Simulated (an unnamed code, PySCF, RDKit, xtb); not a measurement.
# Isomers of C2H8N2Sn, a sample narrowed down, part 2 of 2

A sample of isomers of C2H8N2Sn is drawn. Aim: find which of them has the lowest free energy at 298.15 K, then its properties. The sample is small against all isomers, and the most stable one of this formula need not be in it.

xtb, the unnamed code and PySCF; isolated molecules. Earlier steps stand in the parts before.

### Step 7. Harmonic analysis of the finalists

The lowest few in one piece go on as finalists. In this search the thermal terms come from GFN2-xTB at its own nearest minimum. The first, c556d:

File start.xyz:

```xyz
13
c556d
C     -0.722546    -1.572557     0.330476
C      0.989736    -0.705004    -1.110210
N     -0.315708    -0.513077    -0.549945
N     -0.223129     2.204169    -1.904549
Sn    -1.563576     1.098555    -0.840117
H     -0.056134    -1.674428     1.212596
H     -1.741778    -1.396877     0.714697
H     -0.727547    -2.559439    -0.177346
H      1.192538     0.026724    -1.906491
H      1.801087    -0.620499    -0.356556
H      1.088337    -1.710681    -1.568158
H     -0.470241     3.106813    -2.296224
H      0.772330     2.030904    -2.000494
```

Run with:

```
xtb start.xyz --gfn 2 --ohess tight
```

Output, cut to the lines that bear on the results:

```text
[...]
         ::                     SUMMARY                     ::
         :::::::::::::::::::::::::::::::::::::::::::::::::::::
         :: total energy             -16.322053645655 Eh    ::
         :: gradient norm              0.000369654125 Eh/a0 ::
         :: HOMO-LUMO gap              2.772091208551 eV    ::
         ::.................................................::
         :: SCC energy               -16.488351062577 Eh    ::
         :: -> isotropic ES            0.024843147329 Eh    ::
         :: -> anisotropic ES          0.007369904233 Eh    ::
         :: -> anisotropic XC          0.008366356000 Eh    ::
         :: -> dispersion             -0.008443742614 Eh    ::
         :: repulsion energy           0.166297416922 Eh    ::
         :: add. restraining           0.000000000000 Eh    ::
         :: total charge               0.000000000000 e     ::
         :::::::::::::::::::::::::::::::::::::::::::::::::::::
[...]
          | TOTAL ENERGY              -16.322053645661 Eh   |
          | TOTAL ENTHALPY            -16.210231285333 Eh   |
          | TOTAL FREE ENERGY         -16.253233613549 Eh   |
          | GRADIENT NORM               0.000369619603 Eh/α |
[...]
```

### Step 8. Thermal terms of the finalists

As xtb prints them, at 298.15 K, with its own treatment of low modes:

| label | SMILES | spin | lowest mode (cm⁻¹) | zero-point (kcal/mol) | G − E (kcal/mol) |
| --- | --- | --- | --- | --- | --- |
| c377c | CC[NH][Sn][NH2] | singlet | 42 | 64.8 | 43.6 |
| c377b | CC[NH][Sn][NH2] | singlet | 64 | 64.8 | 43.4 |
| c556d | C[N](C)[Sn][NH2] | singlet | 55 | 64.2 | 43.2 |
| c059b | C[NH][Sn][NH]C | singlet | 62 | 64.9 | 43.2 |

### Step 9. The final energy

Single points at CCSD(T)/def2-SVP + MP2/def2-TZVPP - MP2/def2-SVP on the refined geometries decide the order.

c377c, CCSD(T)/def2-SVP:

File input.yaml:

```yaml
crystal:
  periodic: [false, false, false]
  atoms:
    - {symbol: C, position_ang: [1.549586, -0.582336, 0.292171]}
    - {symbol: C, position_ang: [1.420360, 0.804953, -0.328727]}
    - {symbol: "N", position_ang: [1.471088, 1.887489, 0.621651]}
    - {symbol: N, position_ang: [-1.492806, 1.574593, 0.893359]}
    - {symbol: Sn, position_ang: [-0.040922, 2.757758, 1.693026]}
    - {symbol: H, position_ang: [0.731913, -0.761677, 1.008080]}
    - {symbol: H, position_ang: [1.517911, -1.373916, -0.474461]}
    - {symbol: H, position_ang: [2.499923, -0.679110, 0.841087]}
    - {symbol: H, position_ang: [2.208198, 0.935163, -1.094995]}
    - {symbol: H, position_ang: [0.468596, 0.863304, -0.887129]}
    - {symbol: H, position_ang: [2.418836, 2.145087, 0.880773]}
    - {symbol: H, position_ang: [-2.477787, 1.719397, 1.086012]}
    - {symbol: H, position_ang: [-1.360089, 0.813349, 0.235615]}
basis:
  gaussian: {orbitals: def2-SVP}
correlation: {method: ccsd_t, frozen_orbitals: {C: 1, "N": 1, H: 0, Sn: 4}}
```

Run with:

```
dft run input.yaml --threads 2 --pin off --max-ram 5220MiB --events-out events.jsonl --progress --plain --runs-dir runs
```

Output, cut to the lines that bear on the results:

```text
Warning: RAYON_NUM_THREADS=2 ignored (pool sized by the plan → 2); use --threads N
Functional definition: HF
  name "HF"
[...]
1340 factors; integrals over basis functions are off by at most 1.3e-3 eV
[...]
mean field -10952.78238851 eV, -402.5073287153 hartree, gradient 1.9e-6 eV, S^2 0.000000; 0 other end points of the search recorded, 0 dependent functions left out
8 core orbitals not correlated: weight in the atoms' cores, before any rotation towards them, 1.000 or more for the frozen orbitals, at most 0.000 for the correlated occupied ones
reference -10952.78238851 eV, -402.5073287153 hartree; 20, 20 occupied and 94, 94 virtual orbitals, 1340 factors
second order -19.96948075 eV of doubles, -0.00000000 eV of singles
cycle   1  -20.70536750 eV  change   -7.4e-1 eV  update   1.2e-1
[...]
cycle  10  -21.43230928 eV  change    3.2e-5 eV  update   3.9e-5
perturbative correction -0.68561520 eV, -0.0251958938 hartree
Total energy: -10974.90031299 eV, -403.3201474478 hartree
```

Run time: 40 s. Hardware: 2 threads of Arm Neoverse V1, shared host; peak memory 0.84 GiB.

### Step 10. c377c at MP2/def2-TZVPP

input.yaml: that of step 9 with these lines changed.

```diff
@@ -6,3 +6,3 @@
     - {symbol: "N", position_ang: [1.471088, 1.887489, 0.621651]}
-    - {symbol: N, position_ang: [-1.492806, 1.574593, 0.893359]}
+    - {symbol: "N", position_ang: [-1.492806, 1.574593, 0.893359]}
     - {symbol: Sn, position_ang: [-0.040922, 2.757758, 1.693026]}
@@ -17,3 +17,3 @@
 basis:
-  gaussian: {orbitals: def2-SVP}
-correlation: {method: ccsd_t, frozen_orbitals: {C: 1, "N": 1, H: 0, Sn: 4}}
+  gaussian: {orbitals: def2-TZVPP}
+correlation: {method: mp2, frozen_orbitals: {C: 1, "N": 1, H: 0, Sn: 4}}
```

Run with:

```
dft run input.yaml --threads 2 --pin off --max-ram 5220MiB --events-out events.jsonl --progress --plain --runs-dir runs
```

Output, cut to the lines that bear on the results:

```text
Warning: RAYON_NUM_THREADS=2 ignored (pool sized by the plan → 2); use --threads N
[... 2 set-up lines as earlier in the session ...]
[...]
1854 factors; integrals over basis functions are off by at most 9.9e-4 eV
[...]
mean field -10959.09870869 eV, -402.7394492003 hartree, gradient 1.6e-6 eV, S^2 0.000000; 0 other end points of the search recorded, 0 dependent functions left out
8 core orbitals not correlated: weight in the atoms' cores, before any rotation towards them, 1.000 or more for the frozen orbitals, at most 0.000 for the correlated occupied ones
reference -10959.09870869 eV, -402.7394492003 hartree; 20, 20 occupied and 258, 258 virtual orbitals, 1854 factors
second order -29.96862779 eV of doubles, -0.00000000 eV of singles
Total energy: -10989.06733648 eV, -403.8407759581 hartree
```

Run time: 16 s. Hardware: 2 threads of Arm Neoverse V1, shared host; peak memory 0.87 GiB.

### Step 11. c556d at CCSD(T)/def2-SVP

File input.yaml:

```yaml
basis:
  gaussian: {orbitals: def2-SVP}
crystal:
  periodic: [false, false, false]
  atoms:
    - {symbol: C, position_ang: [-0.722546, -1.572557, 0.330476]}
    - {symbol: C, position_ang: [0.989736, -0.705004, -1.110210]}
    - {symbol: "N", position_ang: [-0.315708, -0.513077, -0.549945]}
    - {symbol: N, position_ang: [-0.223129, 2.204169, -1.904549]}
    - {symbol: Sn, position_ang: [-1.563576, 1.098555, -0.840117]}
    - {symbol: H, position_ang: [-0.056134, -1.674428, 1.212596]}
    - {symbol: H, position_ang: [-1.741778, -1.396877, 0.714697]}
    - {symbol: H, position_ang: [-0.727547, -2.559439, -0.177346]}
    - {symbol: H, position_ang: [1.192538, 0.026724, -1.906491]}
    - {symbol: H, position_ang: [1.801087, -0.620499, -0.356556]}
    - {symbol: H, position_ang: [1.088337, -1.710681, -1.568158]}
    - {symbol: H, position_ang: [-0.470241, 3.106813, -2.296224]}
    - {symbol: H, position_ang: [0.772330, 2.030904, -2.000494]}
correlation: {method: ccsd_t, frozen_orbitals: {C: 1, "N": 1, H: 0, Sn: 4}}
```

Run with:

```
dft run input.yaml --threads 2 --pin off --max-ram 5220MiB --events-out events.jsonl --progress --plain --runs-dir runs
```

Output, cut to the lines that bear on the results:

```text
Warning: RAYON_NUM_THREADS=2 ignored (pool sized by the plan → 2); use --threads N
[... 2 set-up lines as earlier in the session ...]
[...]
1338 factors; integrals over basis functions are off by at most 1.5e-3 eV
[...]
mean field -10952.43428142 eV, -402.4945360155 hartree, gradient 2.2e-6 eV, S^2 0.000000; 0 other end points of the search recorded, 0 dependent functions left out
8 core orbitals not correlated: weight in the atoms' cores, before any rotation towards them, 1.000 or more for the frozen orbitals, at most 0.000 for the correlated occupied ones
reference -10952.43428142 eV, -402.4945360155 hartree; 20, 20 occupied and 94, 94 virtual orbitals, 1338 factors
second order -19.99351436 eV of doubles, -0.00000000 eV of singles
cycle   1  -20.70248092 eV  change   -7.1e-1 eV  update   1.3e-1
[...]
cycle  12  -21.45758239 eV  change   -1.8e-5 eV  update   9.1e-6
perturbative correction -0.69815322 eV, -0.0256566575 hartree
Total energy: -10974.59001702 eV, -403.3087442814 hartree
```

Wall time 43 s (2 threads of Arm Neoverse V1, shared host); peak memory 0.84 GiB.

### Step 12. The ranking

Energies in kcal/mol from c377c; G adds the thermal terms to the CCSD(T)/def2-SVP + MP2/def2-TZVPP - MP2/def2-SVP energy. The columns left of the relaxed level are at the tight-binding geometries.

| label | SMILES | spin | GFN2-xTB | HF/STO-3G | r2SCAN-D4/def2-SVP | PBE0-D4/def2-SVP | HF/def2-SVP | MP2/def2-SVP | CCSD(T)/def2-SVP + MP2/def2-TZVPP - MP2/def2-SVP | G | share at equilibrium | T1 |
| --- | --- | --- | --- | --- | --- | --- | --- | --- | --- | --- | --- | --- |
| c377c | CC[NH][Sn][NH2] | singlet | 0.0 | 0.0 | 0.0 | 0.0 | 0.0 | 0.0 | 0.0 | 0.0 | 64.9 % | 0.015 |
| c377b | CC[NH][Sn][NH2] | singlet | 0.2 | -1.8 | 0.0 | 0.4 | -0.8 | 0.2 | 0.5 | 0.4 | 35.1 % | 0.015 |
| c556d | C[N](C)[Sn][NH2] | singlet | 2.8 | 4.1 | 6.7 | 6.9 | 8.0 | 7.5 | 8.1 | 7.7 | < 0.1 % | 0.016 |
| c059b | C[NH][Sn][NH]C | singlet | 7.2 | 3.6 | 9.9 | 9.4 | 9.4 | 10.8 | 11.9 | 11.5 | < 0.1 % | 0.016 |

Lowest found: c377c, `CC[NH][Sn][NH2]`, a singlet. Bond lengths: C1–C2 1.525 Å, C2–N3 1.441 Å, N3–Sn5 2.047 Å, N4–Sn5 2.036 Å, C1–H6 1.101 Å, C1–H7 1.102 Å, C1–H8 1.102 Å, C2–H9 1.107 Å, C2–H10 1.105 Å, N3–H11 1.016 Å, N4–H12 1.014 Å, N4–H13 1.015 Å. Some angles: C1–C2–N3 114.3°, C2–N3–Sn5 129.7°, N3–Sn5–N4 94.2°, C1–C2–H9 109.2°, C1–C2–H10 109.1°, N3–C2–H9 110.1°, N3–C2–H10 108.9°, C2–C1–H6 110.5°, C2–C1–H7 111.6°, C2–C1–H8 110.8°.

```xyz
13

C     1.5496   -0.5823    0.2922
C     1.4204    0.8050   -0.3287
N     1.4711    1.8875    0.6217
N    -1.4928    1.5746    0.8934
Sn   -0.0409    2.7578    1.6930
H     0.7319   -0.7617    1.0081
H     1.5179   -1.3739   -0.4745
H     2.4999   -0.6791    0.8411
H     2.2082    0.9352   -1.0950
H     0.4686    0.8633   -0.8871
H     2.4188    2.1451    0.8808
H    -2.4778    1.7194    1.0860
H    -1.3601    0.8133    0.2356
```

### Step 13. Density, orbitals and dipole (PBE0/def2-SVPD)

File input.yaml:

```yaml
crystal:
  periodic: [false, false, false]
  atoms:
    - {symbol: C, position_ang: [1.549586, -0.582336, 0.292171]}
    - {symbol: C, position_ang: [1.420360, 0.804953, -0.328727]}
    - {symbol: "N", position_ang: [1.471088, 1.887489, 0.621651]}
    - {symbol: "N", position_ang: [-1.492806, 1.574593, 0.893359]}
    - {symbol: Sn, position_ang: [-0.040922, 2.757758, 1.693026]}
    - {symbol: H, position_ang: [0.731913, -0.761677, 1.008080]}
    - {symbol: H, position_ang: [1.517911, -1.373916, -0.474461]}
    - {symbol: H, position_ang: [2.499923, -0.679110, 0.841087]}
    - {symbol: H, position_ang: [2.208198, 0.935163, -1.094995]}
    - {symbol: H, position_ang: [0.468596, 0.863304, -0.887129]}
    - {symbol: H, position_ang: [2.418836, 2.145087, 0.880773]}
    - {symbol: H, position_ang: [-2.477787, 1.719397, 1.086012]}
    - {symbol: H, position_ang: [-1.360089, 0.813349, 0.235615]}
basis:
  gaussian:
    orbitals: def2-SVPD
hamiltonian:
  xc: pbe0
output: {forces: true, orbitals: {seedname: orbitals}}
```

Run with:

```
dft run input.yaml --threads 2 --pin off --max-ram 5220MiB --events-out events.jsonl --progress --plain --runs-dir runs
```

Output, cut to the lines that bear on the results:

```text
Warning: RAYON_NUM_THREADS=2 ignored (pool sized by the plan → 2); use --threads N
[... 2 set-up lines as earlier in the session ...]
[...]
1851 factors; integrals over basis functions are off by at most 1.2e-3 eV
[...]
mean field -11007.20958689 eV, -404.5074913634 hartree, gradient 6.6e-5 eV, S^2 0.000000; 0 other end points of the search recorded, 0 dependent functions left out
[...]
Atom 8 at     2.208198     0.935163    -1.094995 Å, force    -0.042497     0.005263     0.054828 eV/Å
Atom 9 at     0.468596     0.863304    -0.887129 Å, force     0.060960     0.004661     0.035010 eV/Å
Atom 10 at     2.418836     2.145087     0.880773 Å, force    -0.120544     0.003696    -0.028945 eV/Å
Atom 11 at    -2.477787     1.719397     1.086012 Å, force     0.132229    -0.019399    -0.008427 eV/Å
Atom 12 at    -1.360089     0.813349     0.235615 Å, force    -0.011804     0.076280     0.064319 eV/Å
Dipole moment:     0.031148    -0.060144    -0.038704 e Å
```

It took 9.3 s on 2 threads of Arm Neoverse V1, shared host; peak memory 0.56 GiB.

### Step 14. Electronic excitations (TD-CAM-B3LYP/def2-SVPD)

An in-house driver calls PySCF's response routines at TD-CAM-B3LYP/def2-SVPD; it has no typed input.

Output:

```text
coarse grid: 48408 points
cycle   1  E = -402.2816200116  dE = -2.089e+01  |g| = 2.867e+00  |ddm| = 1.567e+01
cycle   2  E = -343.0928658313  dE =  5.919e+01  |g| = 1.052e+01  |ddm| = 5.923e+01
cycle   3  E = -404.4907100262  dE = -6.140e+01  |g| = 6.778e-01  |ddm| = 5.960e+01
cycle   4  E = -404.3967934180  dE =  9.392e-02  |g| = 9.180e-01  |ddm| = 2.661e+00
cycle   5  E = -404.6087355434  dE = -2.119e-01  |g| = 1.159e-01  |ddm| = 1.038e+00
cycle   6  E = -404.6118595781  dE = -3.124e-03  |g| = 3.693e-02  |ddm| = 2.100e-01
cycle   7  E = -404.6122877432  dE = -4.282e-04  |g| = 1.322e-02  |ddm| = 8.338e-02
cycle   8  E = -404.6123448082  dE = -5.707e-05  |g| = 4.785e-03  |ddm| = 2.588e-02
cycle   9  E = -404.6123556116  dE = -1.080e-05  |g| = 2.870e-03  |ddm| = 1.356e-02
cycle  10  E = -404.6123583157  dE = -2.704e-06  |g| = 6.424e-04  |ddm| = 6.016e-03
final grid: 101424 points
cycle  11  E = -404.6123189618  dE = -5.376e-08  |g| = 7.512e-04  |ddm| = 4.913e-03
cycle  12  E = -404.6123188388  dE =  1.230e-07  |g| = 1.096e-03  |ddm| = 1.933e-03
cycle  13  E = -404.6123191065  dE = -2.677e-07  |g| = 5.130e-05  |ddm| = 1.032e-03
cycle  14  E = -404.6123191080  dE = -1.446e-09  |g| = 3.248e-05  |ddm| = 1.412e-04
cycle  15  E = -404.6123191086  dE = -5.822e-10  |g| = 1.735e-05  |ddm| = 1.173e-04
converged SCF energy = -404.6123191086

Static polarisability (au): isotropic 86.085, principal 70.723 86.313 101.219

Singlet excitations
state   eV       nm        f      main configurations
  1   4.5494    272.5   0.06571   H->L 0.95
  2   4.7381    261.7   0.07900   H-1->L 0.97
  3   5.5184    224.7   0.03809   H->L+1 0.56, H-2->L 0.32
  4   5.5466    223.5   0.04560   H-2->L 0.61, H->L+1 0.30
  5   5.8712    211.2   0.00474   H->L+2 0.68, H-2->L+1 0.10
  6   6.3457    195.4   0.21496   H-1->L+1 0.51, H-2->L+1 0.35
  7   6.4301    192.8   0.17966   H-2->L+1 0.43, H-1->L+1 0.40
  8   6.7193    184.5   0.01084   H->L+3 0.47, H-3->L 0.16, H->L+4 0.10

Triplet excitations (Tamm-Dancoff, eV): 3.4385 3.5767 4.4099
```

The roots found:

| excited state | energy (eV) | strength |
| --- | --- | --- |
| 1 | 4.549 | 0.0657 |
| 2 | 4.738 | 0.0790 |
| 3 | 5.518 | 0.0381 |
| 4 | 5.547 | 0.0456 |
| 5 | 5.871 | 0.0047 |
| 6 | 6.346 | 0.2150 |
| 7 | 6.430 | 0.1797 |
| 8 | 6.719 | 0.0108 |

### Step 15. The cation at the same geometry (PBE0/def2-SVPD)

input.yaml: that of step 13 with these lines changed.

```diff
@@ -5,4 +5,4 @@
     - {symbol: C, position_ang: [1.420360, 0.804953, -0.328727]}
-    - {symbol: "N", position_ang: [1.471088, 1.887489, 0.621651]}
-    - {symbol: "N", position_ang: [-1.492806, 1.574593, 0.893359]}
+    - {symbol: N, position_ang: [1.471088, 1.887489, 0.621651]}
+    - {symbol: N, position_ang: [-1.492806, 1.574593, 0.893359]}
     - {symbol: Sn, position_ang: [-0.040922, 2.757758, 1.693026]}
@@ -19,4 +19,7 @@
     orbitals: def2-SVPD
+total_charge: 1
+magnetization:
+  spin_polarized: true
+  initial_magnetization: 1
 hamiltonian:
-  xc: pbe0
-output: {forces: true, orbitals: {seedname: orbitals}}
+  xc: {name: PBE0}
```

Run with:

```
dft run input.yaml --threads 2 --pin off --max-ram 5220MiB --events-out events.jsonl --progress --plain --runs-dir runs
```

Output, cut to the lines that bear on the results:

```text
Warning: RAYON_NUM_THREADS=2 ignored (pool sized by the plan → 2); use --threads N
[... 2 set-up lines as earlier in the session ...]
[...]
1615 factors; their error is unknown
[...]
mean field -10999.15347317 eV, -404.2114346450 hartree, gradient 2.6e-5 eV, S^2 0.781261; 4 other end points of the search recorded, 0 dependent functions left out
reference -10999.15350660 eV, -404.2114358734 hartree; 28, 27 occupied and 148, 149 virtual orbitals, 1615 factors
Total energy: -10999.15350660 eV, -404.2114358734 hartree
```

It took 20 s on 2 threads of Arm Neoverse V1, shared host; peak memory 0.62 GiB.

Difference from the parent: 8.06 eV.

### Step 16. The anion at the same geometry (PBE0/def2-SVPD)

input.yaml: that of step 15 with these lines changed.

```diff
@@ -1 +1,4 @@
+basis:
+  gaussian:
+    orbitals: def2-SVPD
 crystal:
@@ -6,3 +9,3 @@
     - {symbol: N, position_ang: [1.471088, 1.887489, 0.621651]}
-    - {symbol: N, position_ang: [-1.492806, 1.574593, 0.893359]}
+    - {symbol: "N", position_ang: [-1.492806, 1.574593, 0.893359]}
     - {symbol: Sn, position_ang: [-0.040922, 2.757758, 1.693026]}
@@ -16,6 +19,7 @@
     - {symbol: H, position_ang: [-1.360089, 0.813349, 0.235615]}
-basis:
-  gaussian:
-    orbitals: def2-SVPD
-total_charge: 1
+scf:
+  lower_state_search: "off"
+hamiltonian:
+  xc: pbe0
+total_charge: -1
 magnetization:
@@ -23,3 +27 @@
   initial_magnetization: 1
-hamiltonian:
-  xc: {name: PBE0}
```

Run with:

```
dft run input.yaml --threads 2 --pin off --max-ram 5220MiB --events-out events.jsonl --progress --plain --runs-dir runs
```

Output, cut to the lines that bear on the results:

```text
Warning: RAYON_NUM_THREADS=2 ignored (pool sized by the plan → 2); use --threads N
[... 2 set-up lines as earlier in the session ...]
[...]
1615 factors; their error is unknown
[...]
mean field -11006.80953157 eV, -404.4927896017 hartree, gradient 9.3e-6 eV, S^2 0.755127; 0 other end points of the search recorded, 0 dependent functions left out
reference -11006.80957081 eV, -404.4927910439 hartree; 29, 28 occupied and 147, 148 virtual orbitals, 1615 factors
Total energy: -11006.80957081 eV, -404.4927910439 hartree
Checks for a lower state left out: stability, starts, cluster_reference, orbital_swaps, neighbouring_geometries, increment
```

It took 8.4 s on 2 threads of Arm Neoverse V1, shared host; peak memory 0.54 GiB.

Parent less the species with the added electron: -0.40 eV. The extra electron isn't bound at this geometry, so the number measures the basis, not the molecule.

### Step 17. The triplet at the same geometry (PBE0/def2-SVPD)

input.yaml: that of step 16 with these lines changed.

```diff
@@ -1,4 +1 @@
-basis:
-  gaussian:
-    orbitals: def2-SVPD
 crystal:
@@ -19,9 +16,9 @@
     - {symbol: H, position_ang: [-1.360089, 0.813349, 0.235615]}
-scf:
-  lower_state_search: "off"
-hamiltonian:
-  xc: pbe0
-total_charge: -1
+basis:
+  gaussian:
+    orbitals: def2-SVPD
 magnetization:
   spin_polarized: true
-  initial_magnetization: 1
+  initial_magnetization: 2
+hamiltonian:
+  xc: {name: PBE0}
```

Run with:

```
dft run input.yaml --threads 2 --pin off --max-ram 5220MiB --events-out events.jsonl --progress --plain --runs-dir runs
```

Output, cut to the lines that bear on the results:

```text
Warning: RAYON_NUM_THREADS=2 ignored (pool sized by the plan → 2); use --threads N
[... 2 set-up lines as earlier in the session ...]
[...]
1615 factors; their error is unknown
[...]
mean field -11003.85397648 eV, -404.3841749553 hartree, gradient 5.0e-6 eV, S^2 2.010651; 4 other end points of the search recorded, 0 dependent functions left out
reference -11003.85401305 eV, -404.3841762993 hartree; 29, 27 occupied and 147, 149 virtual orbitals, 1615 factors
Total energy: -11003.85401305 eV, -404.3841762993 hartree
```

It took 37 s on 2 threads of Arm Neoverse V1, shared host; peak memory 0.9 GiB.

It lies 3.36 eV above the singlet.

### Step 18. Summary of results

This closing draws on all 2 parts.

| quantity | value |
| --- | --- |
| lowest structure found | CC[NH][Sn][NH2], singlet |
| next finalist | CC[NH][Sn][NH2], singlet, 0.4 kcal/mol higher in G |
| share at equilibrium, among the finalists | 64.9 % |
| funnel | 73 starts, 62 minima at GFN2-xTB, 12 screening runs, 4 relaxed, 4 ranked |
| dipole moment (PBE0/def2-SVPD) | 0.37 D |
| HOMO energy (PBE0/def2-SVPD) | -6.35 eV |
| LUMO energy (PBE0/def2-SVPD) | -1.23 eV |
| HOMO–LUMO gap (PBE0/def2-SVPD) | 5.11 eV |
| lowest excitation (TD-CAM-B3LYP/def2-SVPD) | 4.55 eV (f = 0.066) |
| strongest of the states computed, same level | 6.35 eV (f = 0.215) |
| lowest triplet excitation, same level, Tamm-Dancoff | 3.44 eV |
| vertical ionisation energy | 8.06 eV |
| vertical electron affinity | -0.40 eV (unbound: the value depends on the basis) |
| vertical triplet less singlet | +3.36 eV |

In words: The lowest structure found is `CC[NH][Sn][NH2]`. The next finalist is drawn with the same bonds. At 0.4 kcal/mol the two aren't resolved. GFN2-xTB, HF/STO-3G, r2SCAN-D4/def2-SVP, PBE0-D4/def2-SVP, HF/def2-SVP and MP2/def2-SVP already put its bonding pattern lowest among the structures in one piece. Spin-orbit coupling, which matters for elements this heavy, is left out. 33 minima inside the window were never screened. Lowest found is not proven lowest: the search is finite, and each finalist counts with one conformer. The lowest isomer need not be the one that is made and kept in a bottle, which depends on barriers.
